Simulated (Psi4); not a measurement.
**SiH2O2F2 (SMILES O[Si](O)(F)F) at M06-L/def2-SVP**

Aim: the energy change on altering one bond length of SiH2O2F2 at M06-L/def2-SVP, from 2 runs. 

Program for the calculation: Psi4 1.11.

2 further runs of the same task are left out: 2 set aside as unsound or not needed.

**1. The system as given**

The species is SiH2O2F2 (7 atoms), meant as a singlet with charge 0. As SMILES, `O[Si](O)(F)F`. The coordinates come from a PBE0-D4/def2-TZVP relaxation. This is one conformer, not always the lowest.

Bond lengths: O1–Si2 1.609 Å, Si2–O3 1.609 Å, Si2–F4 1.583 Å, Si2–F5 1.583 Å, O1–H6 0.957 Å, O3–H7 0.957 Å. Angles: O1–Si2–O3 107.3°, O1–Si2–F4 112.2°, O1–Si2–F5 110.1°, O3–Si2–F4 110.1°, O3–Si2–F5 112.2°, F4–Si2–F5 104.9°, Si2–O1–H6 118.9°, Si2–O3–H7 118.9°.

**2. Energy and forces at M06-L/def2-SVP**

f2h2o2si.xyz

```xyz
7
F2H2O2Si
O     -1.123000     0.443800     0.890500
Si    -0.011100    -0.018100    -0.177300
O      1.321200    -0.386600     0.646700
F     -0.483500    -1.262700    -1.033600
F      0.238000     1.131800    -1.236100
H     -1.829300     1.022300     0.602200
H      1.948900    -0.998500     0.262000
```

run.py

```python
import psi4

psi4.set_memory('1600 MB')
psi4.set_num_threads(1)
psi4.core.set_output_file('output.dat', False)

with open('f2h2o2si.xyz') as f:
    atoms = ''.join(f.readlines()[2:])
m = psi4.geometry('0 1\n' + atoms + 'symmetry c1\nno_reorient\nno_com')

psi4.set_options({
    'basis': 'def2-SVP',
    'reference': 'rks',
    'puream': True,
    'e_convergence': 1e-09,
    'd_convergence': 1e-08,
    'scf_type': 'pk',
    'dft_radial_points': 99,
    'dft_spherical_points': 590,
})

result, w = psi4.gradient("m06-l", molecule=m, return_wfn=True)
print('gradient / Eh bohr^-1')
print(result.np.round(6))
print(f'energy = {w.energy():.10f} Eh')
```

Command:

```bash
python run.py
```

output.dat:

```text
[...]
  Running in c1 symmetry.
[...]
  Nuclear repulsion =  270.470000707396764
[...]
  Multiplicity = 1
[...]
  Nalpha       = 25
  Nbeta        = 25
[...]
    Number of basis functions: 84
[...]
   @RKS iter   1:  -640.28803748735754   -1.86151e-01   1.19188e-02 DIIS/ADIIS
[...]
   @RKS iter  11:  -640.63599355078838   -2.16005e-12   1.36909e-09 DIIS
[...]
    Orbital Energies [Eh]
    ---------------------
    Doubly Occupied:
       1A    -65.923246     2A    -24.498402     3A    -24.498337
       4A    -18.991139     5A    -18.991107     6A     -5.348082
       7A     -3.660136     8A     -3.659952     9A     -3.657754
      10A     -1.169742    11A     -1.149331    12A     -1.001800
      13A     -0.985471    14A     -0.569257    15A     -0.493106
      16A     -0.491799    17A     -0.456144    18A     -0.419583
      19A     -0.411231    20A     -0.393282    21A     -0.378997
      22A     -0.350179    23A     -0.336877    24A     -0.318557
      25A     -0.311395
[...]
  @RKS Final Energy:  -640.63599355078838
   => Energetics <=
    Nuclear Repulsion Energy =            270.4700007073967640
    One-Electron Energy =               -1426.9299539965609256
    Two-Electron Energy =                 575.8364339655502135
    DFT Exchange-Correlation Energy =     -60.0124742271744935
    Empirical Dispersion Energy =           0.0000000000000000
    VV10 Nonlocal Energy =                  0.0000000000000000
    Total Energy =                       -640.6359935507883847
[...]
 Multipole Moments:
 ------------------------------------------------------------------------------------
     Multipole            Electronic (a.u.)      Nuclear  (a.u.)        Total (a.u.)
 ------------------------------------------------------------------------------------
 L = 1.  Multiply by 2.5417464519 to convert [e a0] to [Debye]
 Dipole X            :          1.2343728           -1.2466523           -0.0122795
 Dipole Y            :          1.7901981           -1.7954288           -0.0052307
 Dipole Z            :         18.3144946          -18.4204834           -0.1059887
 Magnitude           :                                                    0.1068258
[...]
  -Total Gradient:
     Atom            X                  Y                   Z
    ------   -----------------  -----------------  -----------------
       1        0.006645139627    -0.002210372934    -0.009036325738
       2       -0.001201782545    -0.000501622383    -0.010498656191
       3       -0.008500462437     0.001311237248    -0.007490810015
       4        0.006173162038     0.016106824413     0.011521917815
       5       -0.003188346982    -0.014847462481     0.014145346504
       6        0.001582565661    -0.001356312745     0.000777905780
       7       -0.001454494189     0.001519254916     0.001033239420
[...]
```

The script printed:

```text
gradient / Eh bohr^-1
[[ 0.006645 -0.00221  -0.009036]
 [-0.001202 -0.000502 -0.010499]
 [-0.0085    0.001311 -0.007491]
 [ 0.006173  0.016107  0.011522]
 [-0.003188 -0.014847  0.014145]
 [ 0.001583 -0.001356  0.000778]
 [-0.001454  0.001519  0.001033]]
energy = -640.6359935508 Eh
```

Run time: 17 s. Hardware: 1 thread of AMD EPYC 9R45 (Zen 5), shared host; peak memory 0.91 GiB.

**3. The distorted shape, same level**

input.in

```
memory 1600 MB

molecule {
  0 1
  O
  Si 1 r2
  O 2 r3 1 a3
  F 2 r4 3 a4 1 d4
  F 2 r5 4 a5 3 d5
  H 1 r6 2 a6 5 d6
  H 3 r7 2 a7 5 d7

  r2 = 1.609307
  r3 = 1.609283
  a3 = 107.33654
  r4 = 1.582858
  a4 = 110.12256
  d4 = -122.45164
  r5 = 1.582839
  a5 = 104.8519
  d5 = 120.94929
  r6 = 1.2446
  a6 = 118.90297
  d6 = 32.84495
  r7 = 0.9573
  a7 = 118.91056
  d7 = -83.57528
  units angstrom
  symmetry c1
}

set basis def2-SVP
set puream true
set e_convergence 1e-09
set d_convergence 1e-08
set scf_type pk
set dft_radial_points 99
set dft_spherical_points 590

e, wfn = gradient('m06-l', return_wfn=True)
oeprop(wfn, 'QUADRUPOLE', 'LOWDIN_CHARGES', 'DIPOLE', title='M06-L')
```

Command:

```bash
psi4 -n 1 input.in input.out
```

input.out:

```text
[...]
  Running in c1 symmetry.
[...]
  Nuclear repulsion =  268.897863708734633
[...]
  Multiplicity = 1
[...]
  Nalpha       = 25
  Nbeta        = 25
[...]
    Number of basis functions: 84
[...]
   @RKS iter   1:  -640.21953340233870   -2.35110e-01   1.20400e-02 ADIIS/DIIS
[...]
   @RKS iter  12:  -640.59082643862166   -3.97904e-12   4.22749e-09 DIIS
[...]
    Orbital Energies [Eh]
    ---------------------
    Doubly Occupied:
       1A    -65.917344     2A    -24.494335     3A    -24.493815
       4A    -18.998850     5A    -18.989099     6A     -5.342445
       7A     -3.654475     8A     -3.654387     9A     -3.652035
      10A     -1.165475    11A     -1.145175    12A     -0.993452
      13A     -0.946732    14A     -0.550024    15A     -0.488218
      16A     -0.460860    17A     -0.449216    18A     -0.414477
      19A     -0.406574    20A     -0.388999    21A     -0.374751
      22A     -0.344138    23A     -0.327808    24A     -0.313259
      25A     -0.299972
[...]
  @RKS Final Energy:  -640.59082643862166
   => Energetics <=
    Nuclear Repulsion Energy =            268.8978637087346328
    One-Electron Energy =               -1424.1560180449719155
    Two-Electron Energy =                 574.5768879512844478
    DFT Exchange-Correlation Energy =     -59.9095600536687698
    Empirical Dispersion Energy =           0.0000000000000000
    VV10 Nonlocal Energy =                  0.0000000000000000
    Total Energy =                       -640.5908264386216615
[...]
  -Total Gradient:
     Atom            X                  Y                   Z
    ------   -----------------  -----------------  -----------------
       1        0.041584237420    -0.089547659567     0.079169800914
       2        0.002256420376     0.002597640459     0.006632512833
       3        0.001203619706     0.012151340822    -0.001277506213
       4       -0.016905629497    -0.010217442271    -0.009330960697
       5        0.017120260807    -0.011044053130    -0.009076103552
       6       -0.043824497379     0.095318793830    -0.064357917644
       7       -0.001361651828     0.000391713335    -0.002067425314
[...]
 Multipole Moments:
 ------------------------------------------------------------------------------------
     Multipole            Electronic (a.u.)      Nuclear  (a.u.)        Total (a.u.)
 ------------------------------------------------------------------------------------
 L = 1.  Multiply by 2.5417464519 to convert [e a0] to [Debye]
 Dipole X            :          0.0407345           -0.0984139           -0.0576794
 Dipole Y            :          2.3955505           -2.1888689            0.2066817
 Dipole Z            :          1.8524333           -1.8973401           -0.0449069
 Magnitude           :                                                    0.2192279
 L = 2.  Multiply by 1.3450342976 to convert [e a0^2] to [Debye ang]
 Quadrupole XX       :       -128.5548957          102.2664284          -26.2884673
 Quadrupole XY       :          3.8095576           -5.4074348           -1.5978773
[...]
```

Wall time 18 s (1 thread of AMD EPYC 9R45 (Zen 5), shared host); peak memory 0.9 GiB.

**4. Outcome**

Level: M06-L/def2-SVP.

| quantity | value |
| --- | --- |
| first shape: total energy | -640.63599 Eh |
| first shape: dipole moment | 0.27 D |
| first shape: HOMO energy | -8.47 eV |
| first shape: LUMO energy | 0.52 eV |
| first shape: HOMO–LUMO gap | 9.00 eV |
| first shape: largest force on an atom | 1.067 eV/Å |
| distorted shape: total energy | -640.59083 Eh |
| distorted shape: dipole moment | 0.56 D |
| distorted shape: HOMO energy | -8.16 eV |
| distorted shape: LUMO energy | -1.50 eV |
| distorted shape: HOMO–LUMO gap | 6.66 eV |
| distorted shape: largest force on an atom | 6.508 eV/Å |
| energy change with the O1–H6 bond stretched from 0.957 to 1.245 Å | 1.229 eV |

In words: With the O1–H6 bond stretched from 0.957 to 1.245 Å the energy rises by 1.23 eV (119 kJ/mol). The first shape isn't relaxed at this level, so the change isn't measured from a minimum. The largest force (first shape) is 1.07 eV/Å: the shape isn't a stationary point for this species at this level.
